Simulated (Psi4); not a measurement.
# [C6H12HgNO4]− (SMILES CC(=O)[O][Hg-]([O]C(C)=O)[N](C)C): levels of theory compared

Aim: a comparison of 3 runs (HF/def2-SVP, B3LYP/def2-SVP, PBE0/def2-SVP) of [C6H12HgNO4]−. 

The calculation is run with Psi4 1.11.

2 further runs of the same task are left out: 2 that didn't finish.

### Step 1. The structure to begin with

[C6H12HgNO4]− has 24 atoms, charge -1, and is taken as a singlet. SMILES: `CC(=O)[O][Hg-]([O]C(C)=O)[N](C)C`. The shape comes from GFN2-xTB, which is rough for such elements, and wasn't checked as a minimum. This is one conformer, not always the lowest.

Some bond lengths: O2–C3 1.245 Å, C3–C4 1.533 Å, C3–O5 1.247 Å, O9–C10 1.247 Å, C10–C11 1.533 Å, C10–O12 1.246 Å, Hg1–N16 2.100 Å, N16–C17 1.452 Å, N16–C18 1.450 Å, C4–H6 1.086 Å, C4–H7 1.088 Å, C4–H8 1.087 Å, C11–H13 1.086 Å, C11–H14 1.088 Å, C11–H15 1.087 Å, C17–H19 1.105 Å. Some angles: O2–C3–C4 117.8°, O2–C3–O5 124.6°, C4–C3–O5 117.6°, O9–C10–C11 117.5°, O9–C10–O12 124.6°, C11–C10–O12 117.9°, Hg1–N16–C17 112.3°, Hg1–N16–C18 113.1°, C17–N16–C18 108.7°, C3–C4–H6 109.9°.

### Step 2. Energy and forces at HF/def2-SVP (density fitting, core potential) (run 1)

File job.json:

```json
{
 "schema_name": "qcschema_input",
 "schema_version": 1,
 "molecule": {
  "schema_name": "qcschema_molecule",
  "schema_version": 2,
  "symbols": ["Hg", "O", "C", "C", "O", "H", "H", "H", "O", "C", "C", "O", "H", "H", "H", "N", "C", "C", "H", "H", "H", "H", "H", "H"],
  "geometry": [-0.62600957, -0.11463079, -0.55550389, -4.61686548, 0.22361129, 1.76547663, -5.8014781, -0.44011721, -0.15673388, -8.69168193, -0.53029495, 0.00304246, -4.80137834, -1.00939721, -2.21385195, -9.43990009, -1.69533, -1.51200767, -9.40887079, 1.3868889, -0.19192059, -9.25986588, -1.26666452, 1.83369575, 2.20878748, -3.40403926, -2.11161777, 3.06933097, -3.75273152, 0.05417845, 5.28040502, -5.60458753, 0.33138237, 2.27564599, -2.68647245, 1.99713816, 5.57223542, -6.05672341, 2.31213661, 6.97135085, -4.71807922, -0.43167014, 4.88734198, -7.30740085, -0.7472733, 1.19060305, 3.3975386, -0.89850808, 0.96311782, 4.91542331, 1.37558834, 3.84391081, 3.17889729, -1.54876284, 2.03909008, 4.14282769, 2.98896091, -1.01865687, 5.07338552, 1.91697598, 1.69846694, 6.82523723, 0.99350461, 4.05850811, 2.03232486, -3.24590698, 4.6098357, 5.07597445, -1.93086546, 4.99611462, 2.33434089, -0.02738213],
  "molecular_charge": -1,
  "molecular_multiplicity": 1,
  "fix_symmetry": "c1"
 },
 "driver": "gradient",
 "model": {
  "method": "hf",
  "basis": "def2-SVP"
 },
 "keywords": {
  "reference": "rhf",
  "puream": true,
  "e_convergence": 1e-09,
  "d_convergence": 1e-08,
  "scf_type": "df",
  "scf_properties": ["WIBERG_LOWDIN_INDICES", "DIPOLE", "MULLIKEN_CHARGES"]
 }
}
```

Run with:

```bash
$ psi4 --qcschema job.json -n 1 --memory 3300MB
```

stdout:

```text
[...]
    !!!  WARNING: ECP capability is in beta. Please check occupations closely.  !!!
[...]
  Running in c1 symmetry.
[...]
  Nuclear repulsion =  900.497835041808798
[...]
  Multiplicity = 1
[...]
  Nalpha       = 54
  Nbeta        = 54
[...]
    Number of basis functions: 246
[...]
   @DF-RHF iter   1:  -739.74742950618770   -2.39803e+00   3.88944e-03 ADIIS/DIIS
[...]
   @DF-RHF iter  13:  -740.20078132861886   -1.50749e-10   9.89070e-09 DIIS
[...]
  @DF-RHF Final Energy:  -740.20078132861886
   => Energetics <=
    Nuclear Repulsion Energy =            900.4978350418087985
    One-Electron Energy =               -2883.9133427401166045
    Two-Electron Energy =                1243.2147263696890604
    Total Energy =                       -740.2007813286188593
[...]
 Multipole Moments:
 ------------------------------------------------------------------------------------
     Multipole            Electronic (a.u.)      Nuclear  (a.u.)        Total (a.u.)
 ------------------------------------------------------------------------------------
 L = 1.  Multiply by 2.5417464519 to convert [e a0] to [Debye]
 Dipole X            :        -12.6147349           12.5104219           -0.1043130
 Dipole Y            :          9.6301503           -9.7944730           -0.1643226
 Dipole Z            :        -18.9018560           18.9412402            0.0393842
 Magnitude           :                                                    0.1985806
[...]
  Mulliken Charges: (a.u.)
   Center  Symbol    Alpha    Beta     Spin     Total
       1    HG     9.50019  9.50019  0.00000  0.99961
       2     O     4.30019  4.30019  0.00000 -0.60038
       3     C     2.78823  2.78823  0.00000  0.42355
       4     C     3.00460  3.00460  0.00000 -0.00920
       5     O     4.30144  4.30144  0.00000 -0.60289
       6     H     0.48762  0.48762  0.00000  0.02475
       7     H     0.48452  0.48452  0.00000  0.03096
       8     H     0.48687  0.48687  0.00000  0.02627
       9     O     4.30512  4.30512  0.00000 -0.61023
      10     C     2.78930  2.78930  0.00000  0.42140
      11     C     3.00439  3.00439  0.00000 -0.00878
[...]
  -Total Gradient:
     Atom            X                  Y                   Z
    ------   -----------------  -----------------  -----------------
       1        0.007237107789    -0.001812759594     0.006263978472
       2        0.010315345525     0.008368987802     0.017219862952
       3        0.002185012417     0.000126818317    -0.002074608198
       4       -0.012139565931     0.001835683408     0.001856887641
       5        0.002395234933    -0.002714359765    -0.019249137158
       6        0.001693477482     0.000156339532     0.001099316169
       7        0.001779613275    -0.002227625418    -0.000363340024
       8        0.001162725242    -0.000492306646    -0.001912836460
       9       -0.004527384361     0.003855989484    -0.016688099169
      10        0.000425288199     0.001198834579    -0.004317570653
      11        0.010041862351    -0.007143608411    -0.001407603086
      12       -0.006141123782     0.012294781672     0.017520282109
[...]
```

Run time: 30 s. Hardware: 1 thread of Intel Xeon Platinum 8375C at 2.90GHz (Ice Lake), shared host; peak memory 1 GiB.

### Step 3. The energy at B3LYP/def2-SVP (density fitting, core potential) (run 2)

File run.py:

```python
import numpy as np
from ase.calculators.psi4 import Psi4
from ase import Atoms

a = Atoms(['Hg', 'O', 'C', 'C', 'O', 'H', 'H', 'H', 'O', 'C', 'C', 'O', 'H', 'H', 'H', 'N', 'C', 'C', 'H', 'H', 'H', 'H', 'H', 'H'], positions=[
    [-0.331270, -0.060660, -0.293960],
    [-2.443140, 0.118330, 0.934250],
    [-3.070010, -0.232900, -0.082940],
    [-4.599440, -0.280620, 0.001610],
    [-2.540780, -0.534150, -1.171520],
    [-4.995380, -0.897130, -0.800120],
    [-4.978960, 0.733910, -0.101560],
    [-4.900110, -0.670290, 0.970350],
    [1.168840, -1.801340, -1.117420],
    [1.624220, -1.985860, 0.028670],
    [2.794270, -2.965820, 0.175360],
    [1.204220, -1.421620, 1.056840],
    [2.948700, -3.205080, 1.223530],
    [3.689080, -2.496700, -0.228430],
    [2.586270, -3.866910, -0.395440],
    [0.630040, 1.797900, -0.475470],
    [0.509660, 2.601130, 0.727930],
    [2.034110, 1.682200, -0.819570],
    [1.079040, 2.192290, 1.581690],
    [-0.539050, 2.684720, 1.014420],
    [0.898790, 3.611760, 0.525740],
    [2.147670, 1.075460, -1.717660],
    [2.439420, 2.686090, -1.021770],
    [2.643830, 1.235280, -0.014490],
])
calc = Psi4(atoms=a, method='b3lyp', basis='def2-SVP', memory='3300MB', num_threads=1, charge=-1, multiplicity=1, label='psi4-calc')
calc.psi4.set_options({'puream': True, 'e_convergence': 1e-09, 'd_convergence': 1e-08, 'scf_type': 'df', 'dft_radial_points': 99, 'dft_spherical_points': 590})
a.calc = calc

print(f'energy: {a.get_potential_energy():.6f} eV')
```

Run with:

```bash
$ python run.py
```

psi4-calc.dat:

```text
[...]
    !!!  WARNING: ECP capability is in beta. Please check occupations closely.  !!!
[...]
  Running in c1 symmetry.
[...]
  Nuclear repulsion =  900.497834767460745
[...]
  Multiplicity = 1
[...]
  Nalpha       = 54
  Nbeta        = 54
[...]
    Number of basis functions: 246
[...]
   @DF-RKS iter   1:  -743.58455623553664   -9.21591e-01   6.09250e-03 ADIIS/DIIS
[...]
   @DF-RKS iter  15:  -744.67315315428220   -9.20863e-12   7.29812e-09 DIIS
[...]
    Orbital Energies [Eh]
    ---------------------
    Doubly Occupied:
       1A    -18.962568     2A    -18.957215     3A    -18.952731
       4A    -18.951360     5A    -14.144999     6A    -10.145428
       7A    -10.139250     8A    -10.064803     9A    -10.060896
      10A    -10.060016    11A    -10.059757    12A     -4.292051
      13A     -2.431598    14A     -2.428101    15A     -2.426806
      16A     -0.906976    17A     -0.899606    18A     -0.807899
      19A     -0.800803    20A     -0.717976    21A     -0.598172
      22A     -0.592905    23A     -0.546971    24A     -0.452712
      25A     -0.379497    26A     -0.372203    27A     -0.332157
      28A     -0.326363    29A     -0.323877    30A     -0.320877
      31A     -0.315970    32A     -0.314529    33A     -0.310170
      34A     -0.304722    35A     -0.297886    36A     -0.280775
[...]
  @DF-RKS Final Energy:  -744.67315315428220
   => Energetics <=
    Nuclear Repulsion Energy =            900.4978347674607448
    One-Electron Energy =               -2885.1793456144400807
    Two-Electron Energy =                1315.0410849724071340
    DFT Exchange-Correlation Energy =     -75.0327272797101017
    Empirical Dispersion Energy =           0.0000000000000000
    VV10 Nonlocal Energy =                  0.0000000000000000
    Total Energy =                       -744.6731531542823177
[...]
 Multipole Moments:
 ------------------------------------------------------------------------------------
     Multipole            Electronic (a.u.)      Nuclear  (a.u.)        Total (a.u.)
 ------------------------------------------------------------------------------------
 L = 1.  Multiply by 2.5417464519 to convert [e a0] to [Debye]
 Dipole X            :        -12.5685153           12.5104220           -0.0580932
 Dipole Y            :          9.8322513           -9.7944731            0.0377782
 Dipole Z            :        -18.9474396           18.9412403           -0.0061993
 Magnitude           :                                                    0.0695733
[...]
```

The script printed:

```text
energy: -20263.588632 eV
```

Wall time 3 min (1 thread of Intel Xeon Platinum 8375C at 2.90GHz (Ice Lake), shared host); peak memory 2.5 GiB.

### Step 4. Energy and forces at PBE0/def2-SVP (density fitting, core potential) (run 3)

Edit job.json of step 2 so:

```diff
@@ -10,3 +10,5 @@
   "molecular_multiplicity": 1,
-  "fix_symmetry": "c1"
+  "fix_symmetry": "c1",
+  "fix_com": true,
+  "fix_orientation": true
  },
@@ -14,3 +16,3 @@
  "model": {
-  "method": "hf",
+  "method": "pbe0",
   "basis": "def2-SVP"
@@ -18,3 +20,2 @@
  "keywords": {
-  "reference": "rhf",
   "puream": true,
@@ -23,3 +24,4 @@
   "scf_type": "df",
-  "scf_properties": ["WIBERG_LOWDIN_INDICES", "DIPOLE", "MULLIKEN_CHARGES"]
+  "dft_radial_points": 99,
+  "dft_spherical_points": 590
  }
```

Run with:

```bash
$ psi4 --qcschema job.json -n 1 --memory 3300MB
```

stdout:

```text
[...]
    !!!  WARNING: ECP capability is in beta. Please check occupations closely.  !!!
[...]
  Running in c1 symmetry.
[...]
  Nuclear repulsion =  900.497835041808798
[...]
  Multiplicity = 1
[...]
  Nalpha       = 54
  Nbeta        = 54
[...]
    Number of basis functions: 246
[...]
   @DF-RKS iter   1:  -743.05017673677162   -1.12260e+00   5.55712e-03 ADIIS/DIIS
[...]
   @DF-RKS iter  14:  -743.95701647770602   -1.23919e-11   4.13364e-09 DIIS
[...]
    Orbital Energies [Eh]
    ---------------------
    Doubly Occupied:
       1A    -19.039462     2A    -19.034110     3A    -19.029568
       4A    -19.028083     5A    -14.213289     6A    -10.191195
       7A    -10.184958     8A    -10.109725     9A    -10.105883
      10A    -10.104969    11A    -10.104727    12A     -4.329832
      13A     -2.460976    14A     -2.457925    15A     -2.456440
      16A     -0.936065    17A     -0.928562    18A     -0.834623
      19A     -0.827410    20A     -0.743022    21A     -0.618663
      22A     -0.613386    23A     -0.566297    24A     -0.469386
      25A     -0.396137    26A     -0.388819    27A     -0.346782
      28A     -0.342069    29A     -0.338271    30A     -0.335561
      31A     -0.330875    32A     -0.329534    33A     -0.326743
      34A     -0.317776    35A     -0.311748    36A     -0.292914
[...]
  @DF-RKS Final Energy:  -743.95701647770602
   => Energetics <=
    Nuclear Repulsion Energy =            900.4978350418087985
    One-Electron Energy =               -2885.0229747342409610
    Two-Electron Energy =                1310.4449551822040121
    DFT Exchange-Correlation Energy =     -69.8768319674777558
    Empirical Dispersion Energy =           0.0000000000000000
    VV10 Nonlocal Energy =                  0.0000000000000000
    Total Energy =                       -743.9570164777060199
[...]
 Multipole Moments:
 ------------------------------------------------------------------------------------
     Multipole            Electronic (a.u.)      Nuclear  (a.u.)        Total (a.u.)
 ------------------------------------------------------------------------------------
 L = 1.  Multiply by 2.5417464519 to convert [e a0] to [Debye]
 Dipole X            :         46.4711959          -45.9691752            0.5020207
 Dipole Y            :         41.4244556          -41.0939088            0.3305469
 Dipole Z            :         19.9585918          -19.5920568            0.3665350
 Magnitude           :                                                    0.7040127
[...]
  -Total Gradient:
     Atom            X                  Y                   Z
    ------   -----------------  -----------------  -----------------
       1        0.006404060461    -0.002878318689     0.004734182733
       2       -0.000291843972    -0.000815074294    -0.009454728844
       3        0.012885789807     0.000610892573    -0.003942490288
       4       -0.014279234435     0.001203115318     0.002365613709
       5       -0.005731667609     0.005633160895     0.009221621079
       6        0.004030483639     0.003831483281     0.005956346484
       7        0.004293262359    -0.007751330394     0.000175667727
       8        0.002866497998     0.001792489032    -0.007557936719
       9        0.002680835727     0.002542954035     0.012744506992
      10       -0.007694919270     0.008185036480    -0.004868770306
      11        0.011174391433    -0.008551196775    -0.000900261101
      12       -0.000163564811     0.000771973172    -0.010539762466
[...]
```

Run time: 3.8 min. Hardware: 1 thread of Intel Xeon Platinum 8375C at 2.90GHz (Ice Lake), shared host; peak memory 2.5 GiB.

### Step 5. All runs side by side

| run | level | task | integration grid | energy (Eh) | HOMO energy (eV) | LUMO energy (eV) | HOMO–LUMO gap (eV) | wall time |
| --- | --- | --- | --- | --- | --- | --- | --- | --- |
| 1 | HF/def2-SVP (density fitting, core potential) | gradient | – | -740.200781 | -4.55 | 6.77 | 11.32 | 30 s |
| 2 | B3LYP/def2-SVP (density fitting, core potential) | energy | 99 radial × 590 angular | -744.673153 | -1.18 | 2.98 | 4.17 | 3 min |
| 3 | PBE0/def2-SVP (density fitting, core potential) | gradient | 99 radial × 590 angular | -743.957016 | -1.43 | 3.20 | 4.63 | 3.8 min |

### Step 6. Summary of results

| quantity | value |
| --- | --- |
| run 3: total energy | -743.95702 Eh |
| run 3: HOMO energy | -1.43 eV |
| run 3: LUMO energy | 3.20 eV |
| run 3: HOMO–LUMO gap (to an unbound level, set by the basis) | 4.63 eV |
| run 3: largest force on an atom | 1.110 eV/Å |

What this shows: The HOMO–LUMO gap runs from 4.17 eV (B3LYP/def2-SVP) to 11.32 eV (HF/def2-SVP). Exact exchange widens orbital gaps. The empty levels of an anion lie above zero and hang on the basis. Totals of different functionals can't be ranked against each other. All runs together took 7.3 min, the longest 3.8 min.
